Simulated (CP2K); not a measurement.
# CH3NSSi (SMILES N#C[SiH2]S) at MNDOD

Aim: the energy change on altering one bond length of CH3NSSi at MNDOD, from 2 runs. 

The results are computed with CP2K 2026.2.

3 further runs of the same task are left out: 3 set aside as unsound or not needed.

### Step 1. The system as given

The species is CH3NSSi (7 atoms), meant as a singlet with charge 0. SMILES: `N#C[SiH2]S`. The coordinates come from a GFN2-xTB relaxation. This is one conformer, not always the lowest.

Bond lengths: N1–C2 1.145 Å, C2–Si3 1.867 Å, Si3–S4 2.148 Å, Si3–H5 1.457 Å, Si3–H6 1.451 Å, S4–H7 1.326 Å. Angles: N1–C2–Si3 178.6°, C2–Si3–S4 107.1°, C2–Si3–H5 106.9°, C2–Si3–H6 109.6°, S4–Si3–H5 110.2°, S4–Si3–H6 105.7°, Si3–S4–H7 97.0°, H5–Si3–H6 116.9°.

### Step 2. The energy at MNDOD

Input file qs.inp:

```
&GLOBAL
  PROJECT qs
  RUN_TYPE ENERGY
  PRINT_LEVEL MEDIUM
&END

&FORCE_EVAL
  METHOD QS
  &DFT
    &QS
      METHOD MNDOD
      EPS_DEFAULT 1.0E-10
      &SE
        &COULOMB
          CUTOFF [angstrom] 50
          RC_RANGE [angstrom] 0
        &END
        &EXCHANGE
          CUTOFF [angstrom] 50
          RC_RANGE [angstrom] 0
        &END
      &END
    &END
    &POISSON
      PERIODIC NONE
      POISSON_SOLVER ANALYTIC
    &END
    &SCF
      SCF_GUESS ATOMIC
      EPS_SCF 1.0E-07
      MAX_SCF 30
      &OT
        MINIMIZER DIIS
        PRECONDITIONER FULL_ALL
      &END
      &OUTER_SCF
        EPS_SCF 1.0E-07
        MAX_SCF 10
      &END
    &END
    &PRINT
      &MOMENTS
        PERIODIC F
        REFERENCE COM
        MAX_MOMENT 1
      &END
      &MO_CUBES
        NLUMO 1
        NHOMO -1
        WRITE_CUBE F
      &END
      &HIRSHFELD OFF
      &END
    &END
  &END
  &SUBSYS
    &CELL
      ABC 12.9 13.6 13.2
      PERIODIC NONE
    &END
    &COORD
      N     -0.692090    -2.229480     1.051160
      C     -0.218900    -1.230540     0.752350
      Si     0.533280     0.394120     0.223120
      S     -0.906730     1.380500    -1.029640
      H      1.732750     0.076270    -0.540970
      H      0.699910     1.252390     1.380880
      H     -1.148210     0.356730    -1.836900
    &END
    &TOPOLOGY
      &CENTER_COORDINATES
      &END
    &END
  &END
&END
```

Launch:

```sh
$ OMP_NUM_THREADS=1 cp2k.psmp qs.inp > qs.out
```

The log of the run:

```text
CP2K| version string:                                       CP2K version 2026.2
[...]
 GLOBAL| Method name                                                        CP2K
[...]
 GLOBAL| Run type                                                         ENERGY
[...]
                             - Atoms:                                          7
[...]
                             - Spherical basis functions:                     29
[...]
 Number of electrons:                                                         22
[...]
     1 OT DIIS     0.15E+00    0.0     0.30170825       -19.5399427019 -1.95E+01
[...]
     9 OT DIIS     0.15E+00    0.0     0.00000004       -23.9816717604 -1.35E-12
  *** SCF run converged in     9 steps ***
  Core-core repulsion energy [eV]:                           1059.56392129663232
  Core Hamiltonian energy [eV]:                             -1027.76081114945805
  Two-electron integral energy [eV]:                        -1368.75517188477420
  Electronic energy [eV]:                                   -1712.13839709184526
  Total energy [eV]:                                         -652.57447579521283
  Atomic reference energy [eV]:                               652.94447804684239
  Heat of formation [kcal/mol]:                                 8.53245529764032
[...]
 SE_DIPOLE| Moment [Debye]         -1.05171734      -0.86806778       0.97117713
 SE_DIPOLE| Derivative [a.u.]       0.00000000       0.00000000       0.00000000
 *** WARNING in qs_scf_post_se.F:140 :: Printing of MO cube files not ***
 *** implemented for Semi-Empirical method.                           ***
 ENERGY| Total FORCE_EVAL ( QS ) energy [hartree]            -23.981671760437933
[...]
```

Run time: 0.56 s. Hardware: 1 thread of Arm Neoverse V1, shared host.

### Step 3. The distorted shape, same level

Input file molecule.inp:

```
&FORCE_EVAL
  METHOD Quickstep
  &DFT
    CHARGE 0
    MULTIPLICITY 1
    &QS
      METHOD MNDOD
      EPS_DEFAULT 1.0E-10
      &SE
        &COULOMB
          CUTOFF [angstrom] 50
          RC_RANGE [angstrom] 0
        &END
        &EXCHANGE
          CUTOFF [angstrom] 50
          RC_RANGE [angstrom] 0
        &END
      &END
    &END
    &POISSON
      PERIODIC NONE
      POISSON_SOLVER ANALYTIC
    &END
    &SCF
      SCF_GUESS ATOMIC
      EPS_SCF 1.0E-07
      MAX_SCF 30
      &OT ON
        MINIMIZER DIIS
        PRECONDITIONER FULL_ALL
      &END
      &OUTER_SCF
        EPS_SCF 1.0E-07
        MAX_SCF 10
      &END
    &END
    &PRINT
      &MOMENTS
        PERIODIC F
        REFERENCE COM
        MAX_MOMENT 1
      &END
      &MO_CUBES
        NLUMO 1
        NHOMO -1
        WRITE_CUBE F
      &END
      &HIRSHFELD OFF
      &END
    &END
  &END
  &SUBSYS
    ! box in angstrom
    &CELL
      ABC [angstrom] 12.9 13.6 13.1
      PERIODIC NONE
    &END
    &COORD
      N     -0.675425    -2.143645     1.166947
      C     -0.202235    -1.144705     0.868137
      Si     0.549945     0.479955     0.338907
      S     -0.890065     1.466335    -0.913853
      H      1.749415     0.162105    -0.425183
      H      0.699910     1.252390     1.380880
      H     -1.131545     0.442565    -1.721113
    &END
    &TOPOLOGY
      &CENTER_COORDINATES
      &END
    &END
  &END
&END

&GLOBAL
  PROJECT molecule
  RUN_TYPE ENERGY
  PRINT_LEVEL MEDIUM
&END
```

Launch:

```sh
$ OMP_NUM_THREADS=1 cp2k.psmp molecule.inp > molecule.out
```

The log of the run:

```text
CP2K| version string:                                       CP2K version 2026.2
[...]
 GLOBAL| Method name                                                        CP2K
[...]
 GLOBAL| Run type                                                         ENERGY
[...]
                             - Atoms:                                          7
[...]
                             - Spherical basis functions:                     29
[...]
 Number of electrons:                                                         22
[...]
     1 OT DIIS     0.15E+00    0.0     0.30374806       -19.4934208911 -1.95E+01
[...]
     9 OT DIIS     0.15E+00    0.0     0.00000004       -23.9780463067 -1.68E-12
  *** SCF run converged in     9 steps ***
  Core-core repulsion energy [eV]:                           1065.09401931688922
  Core Hamiltonian energy [eV]:                             -1028.37966285251900
  Two-electron integral energy [eV]:                        -1378.38035729315493
  Electronic energy [eV]:                                   -1717.56984149909636
  Total energy [eV]:                                         -652.47582218220725
  Atomic reference energy [eV]:                               652.94447804684239
  Heat of formation [kcal/mol]:                                10.80746183939334
[...]
 SE_DIPOLE| Moment [Debye]         -1.10585159      -0.96152638       0.80039295
 SE_DIPOLE| Derivative [a.u.]       0.00000000       0.00000000       0.00000000
 *** WARNING in qs_scf_post_se.F:140 :: Printing of MO cube files not ***
 *** implemented for Semi-Empirical method.                           ***
 ENERGY| Total FORCE_EVAL ( QS ) energy [hartree]            -23.978046306711448
[...]
```

It took 0.54 s on 1 thread of Arm Neoverse V1, shared host.

### Step 4. Outcome

Level: MNDOD.

| quantity | value |
| --- | --- |
| first shape: total energy | -23.98167 Eh |
| first shape: dipole moment | 1.67 D |
| first shape: heat of formation | 8.5 kcal/mol |
| distorted shape: total energy | -23.97805 Eh |
| distorted shape: dipole moment | 1.67 D |
| distorted shape: heat of formation | 10.8 kcal/mol |
| energy change with the Si3–H6 bond shortened from 1.451 to 1.306 Å | 0.099 eV |

**Reading.** With the Si3–H6 bond shortened from 1.451 to 1.306 Å the energy rises by 0.10 eV (9.5 kJ/mol). The first shape isn't relaxed at this level, so the change isn't measured from a minimum.
